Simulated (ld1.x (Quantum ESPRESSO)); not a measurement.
# A PAW potential for ytterbium, from input to tests

Do these settings give a usable potential? It is generated, then checked for transferability, scattering, ghosts and hardness.

Program: ld1.x (Quantum ESPRESSO) 7.5. Reference atom: PBE, scalar-relativistic, spherical and spin-unpolarised. All values are calculated.

### 1 The design

Typed settings, in words:

```json
{"element": "ytterbium (Yb, Z = 70)", "type": "PAW", "frozen core": "[Kr] 4d10", "valence charge": "24", "reference configuration": "4f13.5 5s2 5p6 5d0.5 6s2 6p0", "partial waves": "5s (bound): rcut 1.55, rcutus 1.60 bohr; 6s (bound): rcut 1.55, rcutus 1.60 bohr; 5p (bound): rcut 2.20, rcutus 2.90 bohr; 6p (bound, empty): rcut 2.20, rcutus 2.90 bohr; 5d (bound): rcut 1.90, rcutus 2.60 bohr; 5d channel at 0.45 Ry: rcut 1.90, rcutus 2.60 bohr; 4f (bound): rcut 0.85, rcutus 1.00 bohr; 4f channel at 3.45 Ry: rcut 0.85, rcutus 1.00 bohr", "local potential": "all-electron potential smoothed inside 2.15 bohr (lloc = -1)", "core correction": "Bessel-smoothed model core inside 0.95 bohr", "augmentation charge": "BG, radius 0.95 bohr"}
```

### 2 Generation

The input, Yb.in:

```
 &input
   title='Yb', zed=70., rel=1, dft='PBE', iswitch=3,
   config='[Xe] 4f13.5 5d0.5 6s2 6p0',
   nld=4, rlderiv=3.15, eminld=-6.0, emaxld=5.0, deld=0.02
 /
 &inputp
   pseudotype=3, lpaw=.true., tm=.true., lloc=-1, rcloc=2.15,
   nlcc=.true., new_core_ps=.true., rcore=0.95,
   which_augfun='BG', rmatch_augfun=0.95,
   file_pseudopw='Yb.UPF', file_wfcaegen='ae.wfc', file_wfcncgen='nc.wfc', file_beta='beta', file_chi='chi', file_wfcusgen='us.wfc'
 /
8
5S  1  0   2.00   0.00  1.55  1.60  0.0
6S  2  0   2.00   0.00  1.55  1.60  0.0
5P  2  1   6.00   0.00  2.20  2.90  0.0
6P  3  1   0.00   0.00  2.20  2.90  0.0
5D  3  2   0.50   0.00  1.90  2.60  0.0
5D  3  2   0.00   0.45  1.90  2.60  0.0
4F  4  3  13.50   0.00  0.85  1.00  0.0
4F  4  3   0.00   3.45  0.85  1.00  0.0
 &test
   configts(1)='4f13.5 5s2 5p6 5d0.5 6s2 6p0'
 /
```

The run is started by

```sh
$ ld1.x < Yb.in > Yb.out
```

The output, Yb.out (without the banner and most projector matrices):

```text
     Program LD1 v.7.5
     --------------------------- All-electron run ----------------------------

     Yb
     scalar relativistic calculation

     atomic number is 70.00
     dft =PBE   lsd =0 sic =0 latt =0  beta=0.20 tr2=1.0E-14
     Exchange-correlation= PBE
                           (   1   4   3   4   0   0   0)
     mesh =1269 r(mesh) =  99.63413 a.u. xmin = -7.00 dx = 0.01250
     1 Ry =  13.60569312 eV, c = 137.03599908

     n l     nl                  e(Ry)          e(Ha)          e(eV)
     1 0     1S 1( 2.00)     -4501.7329     -2250.8664    -61249.1963
     2 0     2S 1( 2.00)      -762.9199      -381.4600    -10380.0545
     2 1     2P 1( 6.00)      -672.3511      -336.1755     -9147.8027
     3 0     3S 1( 2.00)      -172.1892       -86.0946     -2342.7529
     3 1     3P 1( 6.00)      -144.8931       -72.4465     -1971.3710
     4 0     4S 1( 2.00)       -34.0996       -17.0498      -463.9488
     4 1     4P 1( 6.00)       -25.1382       -12.5691      -342.0220
     3 2     3D 1(10.00)      -111.6844       -55.8422     -1519.5430
     5 0     5S 1( 2.00)        -4.2053        -2.1027       -57.2163
     5 1     5P 1( 6.00)        -2.1549        -1.0775       -29.3196
     4 2     4D 1(10.00)       -13.3483        -6.6742      -181.6133
     4 3     4F 1(13.50)        -0.4611        -0.2305        -6.2730
     5 2     5D 1( 0.50)        -0.0954        -0.0477        -1.2984
     6 0     6S 1( 2.00)        -0.3171        -0.1586        -4.3145
     6 1     6P 1( 0.00)        -0.0933        -0.0466        -1.2692

     final scf error:  8.4E-15 reached in  42 iterations

     Etot =  -28119.482685 Ry,  -14059.741342 Ha, -382585.052185 eV

     Ekin =   30648.295149 Ry,   15324.147575 Ha,  416991.298546 eV
     Encl =  -69207.532944 Ry,  -34603.766472 Ha, -941616.455039 eV
     Eh   =   11024.929483 Ry,    5512.464742 Ha,  150001.807248 eV
     Exc  =    -585.174373 Ry,    -292.587186 Ha,   -7961.702941 eV

     normalization and overlap integrals

     s(1S/1S) =  1.000000  <r> =   0.0197  <r2> =    0.0005  r(max) =   0.0123
     s(2S/2S) =  1.000000  <r> =   0.0833  <r2> =    0.0082  r(max) =   0.0708
     s(2P/2P) =  1.000000  <r> =   0.0741  <r2> =    0.0067  r(max) =   0.0572
     s(3S/3S) =  1.000000  <r> =   0.2167  <r2> =    0.0537  r(max) =   0.1997
     s(3P/3P) =  1.000000  <r> =   0.2162  <r2> =    0.0542  r(max) =   0.1972
     s(4S/4S) =  1.000000  <r> =   0.4877  <r2> =    0.2686  r(max) =   0.4557
     s(4P/4P) =  1.000000  <r> =   0.5180  <r2> =    0.3053  r(max) =   0.4790
     s(3D/3D) =  1.000000  <r> =   0.1961  <r2> =    0.0451  r(max) =   0.1595
     s(5S/5S) =  1.000000  <r> =   1.2003  <r2> =    1.6240  r(max) =   1.0661
     s(5P/5P) =  1.000000  <r> =   1.4331  <r2> =    2.3447  r(max) =   1.2232
     s(4D/4D) =  1.000000  <r> =   0.5594  <r2> =    0.3633  r(max) =   0.4912
     s(4F/4F) =  1.000000  <r> =   0.7630  <r2> =    0.7939  r(max) =   0.4790
     s(5D/5D) =  1.000000  <r> =   3.2601  <r2> =   13.8976  r(max) =   1.9670
     s(6S/6S) =  1.000000  <r> =   3.7926  <r2> =   16.4322  r(max) =   3.2027
     s(6P/6P) =  1.000000  <r> =   5.6095  <r2> =   36.6381  r(max) =   4.4884

     ------------------------ End of All-electron run ------------------------

     --------------------- Generating PAW atomic setup --------------------

      Generating local potential from pseudized AE potential:
      Matching radius rcloc =   2.1500

      Local pseudo, rcloc= 2.174 Estimated cut-off energy=     5.29 Ry

      Computing core charge for nlcc:

       r > 0.95 : true rho core
      Core charge pseudized with two Bessel functions
      Integrated core pseudo-charge :  15.16
      Wfc-us  5S rcutus= 1.610  Estimated cut-off energy=    20.17 Ry
      Wfc-us  6S rcutus= 1.610  Estimated cut-off energy=    36.64 Ry
      Wfc-us  5P rcutus= 2.934  Estimated cut-off energy=    10.30 Ry
      Wfc-us  6P rcutus= 2.934  Estimated cut-off energy=    19.34 Ry
      Wfc-us  5D rcutus= 2.590  Estimated cut-off energy=    16.79 Ry
      Wfc-us  5D rcutus= 2.590  Estimated cut-off energy=    19.11 Ry
      Wfc-us  4F rcutus= 1.002  Estimated cut-off energy=   157.44 Ry
      Wfc-us  4F rcutus= 1.002  Estimated cut-off energy=   244.35 Ry

     Required augmentation: BG   radius:    0.950000
     Message from routine us2paw:
     WARNING: using Bloechl style augmentation functions is not a good idea, as analytical overlap are not implemented in pwscf: use BESSEL or GAUSS instead.
     Message from routine us2paw:
     WARNING: using Bloechl style augmentation functions is not a good idea, as analytical overlap are not implemented in pwscf: use BESSEL or GAUSS instead.
     Message from routine us2paw:
     WARNING: using Bloechl style augmentation functions is not a good idea, as analytical overlap are not implemented in pwscf: use BESSEL or GAUSS instead.
     Message from routine us2paw:
     WARNING: using Bloechl style augmentation functions is not a good idea, as analytical overlap are not implemented in pwscf: use BESSEL or GAUSS instead.
     [... 1 repeated line left out ...]
     WARNING: using Bloechl style augmentation functions is not a good idea, as analytical overlap are not implemented in pwscf: use BESSEL or GAUSS instead.
     [... 1 repeated line left out ...]
     WARNING: using Bloechl style augmentation functions is not a good idea, as analytical overlap are not implemented in pwscf: use BESSEL or GAUSS instead.
     [... 1 repeated line left out ...]
     WARNING: using Bloechl style augmentation functions is not a good idea, as analytical overlap are not implemented in pwscf: use BESSEL or GAUSS instead.
     [... 1 repeated line left out ...]
     WARNING: using Bloechl style augmentation functions is not a good idea, as analytical overlap are not implemented in pwscf: use BESSEL or GAUSS instead.
     [... 1 repeated line left out ...]
     WARNING: using Bloechl style augmentation functions is not a good idea, as analytical overlap are not implemented in pwscf: use BESSEL or GAUSS instead.
     [... 1 repeated line left out ...]
     WARNING: using Bloechl style augmentation functions is not a good idea, as analytical overlap are not implemented in pwscf: use BESSEL or GAUSS instead.
     [... 1 repeated line left out ...]
     WARNING: using Bloechl style augmentation functions is not a good idea, as analytical overlap are not implemented in pwscf: use BESSEL or GAUSS instead.
     [... 1 repeated line left out ...]
     WARNING: using Bloechl style augmentation functions is not a good idea, as analytical overlap are not implemented in pwscf: use BESSEL or GAUSS instead.
     [... 1 repeated line left out ...]
     WARNING: using Bloechl style augmentation functions is not a good idea, as analytical overlap are not implemented in pwscf: use BESSEL or GAUSS instead.
     [... 1 repeated line left out ...]
     WARNING: using Bloechl style augmentation functions is not a good idea, as analytical overlap are not implemented in pwscf: use BESSEL or GAUSS instead.
     [... 1 repeated line left out ...]
     WARNING: using Bloechl style augmentation functions is not a good idea, as analytical overlap are not implemented in pwscf: use BESSEL or GAUSS instead.
     [... 1 repeated line left out ...]
     WARNING: using Bloechl style augmentation functions is not a good idea, as analytical overlap are not implemented in pwscf: use BESSEL or GAUSS instead.
     [... 1 repeated line left out ...]
     WARNING: using Bloechl style augmentation functions is not a good idea, as analytical overlap are not implemented in pwscf: use BESSEL or GAUSS instead.
     [... 1 repeated line left out ...]
     WARNING: using Bloechl style augmentation functions is not a good idea, as analytical overlap are not implemented in pwscf: use BESSEL or GAUSS instead.
     [... 1 repeated line left out ...]
     WARNING: using Bloechl style augmentation functions is not a good idea, as analytical overlap are not implemented in pwscf: use BESSEL or GAUSS instead.
     [... 1 repeated line left out ...]
     WARNING: using Bloechl style augmentation functions is not a good idea, as analytical overlap are not implemented in pwscf: use BESSEL or GAUSS instead.
     [... 1 repeated line left out ...]
     WARNING: using Bloechl style augmentation functions is not a good idea, as analytical overlap are not implemented in pwscf: use BESSEL or GAUSS instead.
     [... 1 repeated line left out ...]
     WARNING: using Bloechl style augmentation functions is not a good idea, as analytical overlap are not implemented in pwscf: use BESSEL or GAUSS instead.
     [... 1 repeated line left out ...]
     WARNING: using Bloechl style augmentation functions is not a good idea, as analytical overlap are not implemented in pwscf: use BESSEL or GAUSS instead.
     [... 1 repeated line left out ...]
     WARNING: using Bloechl style augmentation functions is not a good idea, as analytical overlap are not implemented in pwscf: use BESSEL or GAUSS instead.
     [... 1 repeated line left out ...]
     WARNING: using Bloechl style augmentation functions is not a good idea, as analytical overlap are not implemented in pwscf: use BESSEL or GAUSS instead.
     [... 1 repeated line left out ...]
     WARNING: using Bloechl style augmentation functions is not a good idea, as analytical overlap are not implemented in pwscf: use BESSEL or GAUSS instead.
     [... 1 repeated line left out ...]
     WARNING: using Bloechl style augmentation functions is not a good idea, as analytical overlap are not implemented in pwscf: use BESSEL or GAUSS instead.
     [... 1 repeated line left out ...]
     WARNING: using Bloechl style augmentation functions is not a good idea, as analytical overlap are not implemented in pwscf: use BESSEL or GAUSS instead.
     [... 1 repeated line left out ...]
     WARNING: using Bloechl style augmentation functions is not a good idea, as analytical overlap are not implemented in pwscf: use BESSEL or GAUSS instead.
     Gaussians generated with zeta:    36.634349

     Estimated PAW energy =-1011.093018 Ryd

     The PAW screened D coefficients
     3.69375     1.06807     0.00000     0.00000     0.00000     0.00000
     0.00000     0.00000
     1.06807     0.29734     0.00000     0.00000     0.00000     0.00000
     0.00000     0.00000
     0.00000     0.00000    -1.55089     0.46550     0.00000     0.00000
     0.00000     0.00000
     0.00000     0.00000     0.46550     0.25107     0.00000     0.00000
     0.00000     0.00000
     0.00000     0.00000     0.00000     0.00000    -0.07985    -0.05790
     0.00000     0.00000
     0.00000     0.00000     0.00000     0.00000    -0.05790    -0.03588
     0.00000     0.00000
     0.00000     0.00000     0.00000     0.00000     0.00000     0.00000
    -9.83740    -5.77102
     0.00000     0.00000     0.00000     0.00000     0.00000     0.00000
    -5.77102    -5.65973

     The PAW descreened D coefficients (US)
   -34.89473    -9.86961     0.00000     0.00000     0.00000     0.00000
     0.00000     0.00000
    -9.86961    -2.87097     0.00000     0.00000     0.00000     0.00000
     0.00000     0.00000
     0.00000     0.00000    42.45421   -14.28698     0.00000     0.00000
     0.00000     0.00000
     0.00000     0.00000   -14.28698   -24.63109     0.00000     0.00000
     0.00000     0.00000
     0.00000     0.00000     0.00000     0.00000     3.90047     3.78347
     0.00000     0.00000
     0.00000     0.00000     0.00000     0.00000     3.78347     3.62335
     0.00000     0.00000
     0.00000     0.00000     0.00000     0.00000     0.00000     0.00000
    15.75576     8.40718
     0.00000     0.00000     0.00000     0.00000     0.00000     0.00000
     8.40718     2.57931

     ------------------- End of pseudopotential generation -------------------

     [... the all-electron block is printed once more ...]


     Computing logarithmic derivative in   3.14330
     Computing logarithmic derivative in   3.14330
     Computing the partial wave expansion
     R is outside the sphere for l=    0 j= 0.00
     R is outside the sphere for l=    0 j= 0.00
     R is outside the sphere for l=    1 j= 0.00
     R is outside the sphere for l=    1 j= 0.00
     R is outside the sphere for l=    2 j= 0.00
     R is outside the sphere for l=    2 j= 0.00
     R is outside the sphere for l=    3 j= 0.00
     R is outside the sphere for l=    3 j= 0.00

     ---------------------- Testing the pseudopotential ----------------------

     Yb
     scalar relativistic calculation

     atomic number is 70.00   valence charge is 24.00
     dft = SLA  PW   PBX  PBC   lsd =0 sic =0 latt =0  beta=0.20 tr2=1.0E-14
     mesh =1269 r(mesh) =  99.63413 xmin = -7.00 dx = 0.01250

     n l     nl             e AE (Ry)        e PS (Ry)    De AE-PS (Ry)
     4 3     4F   1(13.50)       -0.46106       -0.46103       -0.00003
     1 0     5S   1( 2.00)       -4.20532       -4.20583        0.00051
     2 1     5P   1( 6.00)       -2.15495       -2.15393       -0.00102
     3 2     5D   1( 0.50)       -0.09543       -0.09536       -0.00007
     2 0     6S   1( 2.00)       -0.31711       -0.31716        0.00005
     3 1     6P   1( 0.00)       -0.09328       -0.09377        0.00049

     eps = 7.3E-15  iter = 19

     Etot =  -28119.482685 Ry,  -14059.741342 Ha, -382585.052185 eV
     Etotps = -1011.093016 Ry,    -505.546508 Ha,  -13756.621290 eV

     Ekin =     890.084704 Ry,     445.042352 Ha,   12110.219330 eV
     Encl =   -1790.772241 Ry,    -895.386120 Ha,  -24364.697559 eV
     Ehrt =     474.767371 Ry,     237.383686 Ha,    6459.539160 eV
     Ecxc =    -585.172850 Ry,    -292.586425 Ha,   -7961.682220 eV
     (Ecc =     -46.679569 Ry,     -23.339784 Ha,    -635.107886 eV)

     ---------------------- End of pseudopotential test ----------------------
```

Run time: 2.3 s. Hardware: 1 thread of Neoverse-V2, shared host. (Generation and the later configuration tests together.)

Partial waves on a coarse radial grid (AE all-electron, PS pseudo):

```
r (bohr)   4f AE   4f PS    5d AE   5d PS
   0.145  0.2934  0.0091   0.1302  0.0011
   0.290  0.8976  0.1166  -0.1106  0.0082
   0.435  1.1521  0.4045  -0.2130  0.0265
   0.580  1.1260  0.7454  -0.1257  0.0590
   0.725  0.9946  0.9075   0.0269  0.1064
   0.870  0.8450  0.8429   0.1761  0.1668
   1.015  0.7079  0.7079   0.2991  0.2362
   1.160  0.5907  0.5907   0.3922  0.3089
   1.305  0.4931  0.4931   0.4587  0.3790
   1.450  0.4126  0.4126   0.5036  0.4408
   1.595  0.3464  0.3464   0.5319  0.4902
   1.740  0.2919  0.2919   0.5476  0.5249
   1.885  0.2471  0.2471   0.5542  0.5449
   2.030  0.2101  0.2101   0.5541  0.5523
   2.175  0.1793  0.1793   0.5495  0.5502
   2.320  0.1538  0.1538   0.5416  0.5422
   2.465  0.1324  0.1324   0.5315  0.5316
   2.610  0.1144  0.1144   0.5200  0.5200
   2.755  0.0992  0.0992   0.5077  0.5077
   2.900  0.0864  0.0864   0.4948  0.4948
   3.045  0.0755  0.0755   0.4815  0.4815
   3.190  0.0661  0.0661   0.4681  0.4681
   3.335  0.0581  0.0581   0.4544  0.4544
   3.480  0.0512  0.0512   0.4406  0.4406
   3.625  0.0451  0.0451   0.4267  0.4267
   3.770  0.0399  0.0399   0.4128  0.4128
```

### 3 Transferability test

The input, Yb.test.in:

```
 &input
   title='Yb', zed=70., rel=1, dft='PBE', iswitch=2,
   config='[Xe] 4f13.5 5d0.5 6s2 6p0'
 /
 &test
   file_pseudo='Yb.UPF', nconf=8,
   configts(1)='4f13.5 5s2 5p6 5d0.5 6s2 6p0',
   configts(2)='4f14 5s2 5p6 5d0 6s2 6p0',
   configts(3)='4f14 5s2 5p6 5d0 6s1 6p0',
   configts(4)='4f14 5s2 5p6 5d0 6s0 6p0',
   configts(5)='4f13 5s2 5p6 5d1 6s2 6p0',
   configts(6)='4f14 5s2 5p6 5d0 6s0 6p1',
   configts(7)='4f13 5s2 5p6 5d0 6s0 6p0',
   configts(8)='4f13 5s2 5p6 5d0 6s2 6p0'
 /
```

The run is started by

```sh
$ ld1.x < Yb.test.in > Yb.test.out
```

Yb.test.out, the pseudopotential blocks:

```text
     ---------------------- Testing the pseudopotential ----------------------

     Yb
     scalar relativistic calculation

     atomic number is 70.00   valence charge is 24.00
     dft =SLA  PW   PBX  PBC   lsd =0 sic =0 latt =0  beta=0.20 tr2=1.0E-14
     mesh =1269 r(mesh) =  99.63413 xmin = -7.00 dx = 0.01250

     n l     nl             e AE (Ry)        e PS (Ry)    De AE-PS (Ry)
     4 3     4F   1(13.50)       -0.46106       -0.46103       -0.00003
     1 0     5S   1( 2.00)       -4.20532       -4.20583        0.00051
     2 1     5P   1( 6.00)       -2.15495       -2.15393       -0.00102
     3 2     5D   1( 0.50)       -0.09543       -0.09536       -0.00007
     2 0     6S   1( 2.00)       -0.31711       -0.31716        0.00005
     3 1     6P   1( 0.00)       -0.09328       -0.09377        0.00049

     eps = 7.3E-15  iter = 19

     Etot =  -28119.482685 Ry,  -14059.741342 Ha, -382585.052185 eV
     Etotps = -1011.093016 Ry,    -505.546508 Ha,  -13756.621289 eV

     Ekin =     890.084703 Ry,     445.042351 Ha,   12110.219322 eV
     Encl =   -1790.772240 Ry,    -895.386120 Ha,  -24364.697551 eV
     Ehrt =     474.767371 Ry,     237.383686 Ha,    6459.539160 eV
     Ecxc =    -585.172850 Ry,    -292.586425 Ha,   -7961.682220 eV
     (Ecc =     -46.679569 Ry,     -23.339784 Ha,    -635.107886 eV)

     ---------------------- End of pseudopotential test ----------------------
```

7 tests gave no usable energy difference (4f14 5s2 5p6 5d0 6s2 6p0; 4f14 5s2 5p6 5d0 6s1 6p0; 4f14 5s2 5p6 5d0 6s0 6p0; 4f13 5s2 5p6 5d1 6s2 6p0; others); the test run stopped with "negative rho".

### 4 Logarithmic derivatives

Taken from the files of the generation run. The phase is arctan(r·u′/u) with u = r·R, unwrapped, with energies in Ry. A pole is an energy at which the radial function vanishes at the test radius. The pseudo phase is shifted by a multiple of π to meet the all-electron one at the reference energy. Levels narrower than the energy grid can be missing from the poles. Left out: s, p, where the overlap operator is not positive , so their phases aren't trusted. The last column is the largest difference on the grid between −1 and +1 Ry.

| channel | radius (bohr) | reference (Ry) | poles AE | poles PS | window around the reference with phases within 0.05 rad (Ry) | largest difference near zero (rad) |
| --- | --- | --- | --- | --- | --- | --- |
| d | 3.14 | -0.10 | 0.46, 4.83 | 0.46, 3.84 | below 2.0 | 0.000 |
| f | 3.14 | -0.46 | -0.45, 3.05 | -0.45, 3.05 | the whole range | 0.001 |

Phases (rad) along the scan:

```
E (Ry)    f AE    f PS    d AE    d PS
 -6.00   1.447   1.447   1.440   1.440
 -5.48   1.442   1.442   1.434   1.434
 -4.96   1.437   1.437   1.427   1.427
 -4.44   1.430   1.430   1.418   1.419
 -3.92   1.422   1.422   1.408   1.408
 -3.40   1.413   1.413   1.396   1.396
 -2.88   1.402   1.402   1.380   1.380
 -2.36   1.388   1.388   1.358   1.358
 -1.84   1.371   1.371   1.327   1.327
 -1.32   1.346   1.346   1.274   1.274
 -0.80   1.306   1.306   1.155   1.155
 -0.28  -1.843  -1.843   0.490   0.490
  0.24  -1.948  -1.948  -1.424  -1.424
  0.76  -2.150  -2.150  -1.685  -1.685
  1.28  -2.912  -2.909  -1.845  -1.846
  1.80  -4.190  -4.189  -2.144  -2.155
  2.32  -4.541  -4.541  -3.337  -3.470
  2.84  -4.675  -4.675  -4.294  -4.371
  3.36  -4.760  -4.760  -4.523  -4.593
  3.88  -4.843  -4.843  -4.619  -4.723
  4.40  -4.970  -4.970  -4.677  -4.965
  4.92  -5.356  -5.348  -4.720  -7.330
```

### 5 Plane-wave convergence, by spherical Bessel functions

A separate test, outside the generator: the pseudo-atom's Hamiltonian at the reference potential is diagonalised in spherical Bessel functions j_l(qr) that vanish at 20 bohr, with q² up to the cutoff.

No cutoffs are read. The overlap operator is not positive in s, p (lowest eigenvalue -10.492), so the test is not defined there. The ghost test is not conclusive.

### 6 Summary of results

```
                                                quantity                        value
                                                 cutoffs               not determined
                                            bound ghosts               not determined
                       largest miss of a reference level                  14 meV (5p)
                                     configuration tests  no usable energy difference
largest phase difference near zero energy, channels read                    0.001 rad
         lowest eigenvalue of the overlap (Bessel basis)                  -10.492 (s)
```

In words: The overlap operator is not positive definite in s, p, so a plane-wave run would break down once the basis is large enough. The test run broke off, so later configurations gave nothing; no test gave an energy difference. No cutoffs are read. Ghosts could not be judged. Near zero energy the phases of the channels with partial waves that could be evaluated agree within 0.001 rad. These are tests on the free atom; a crystal test is still owed.
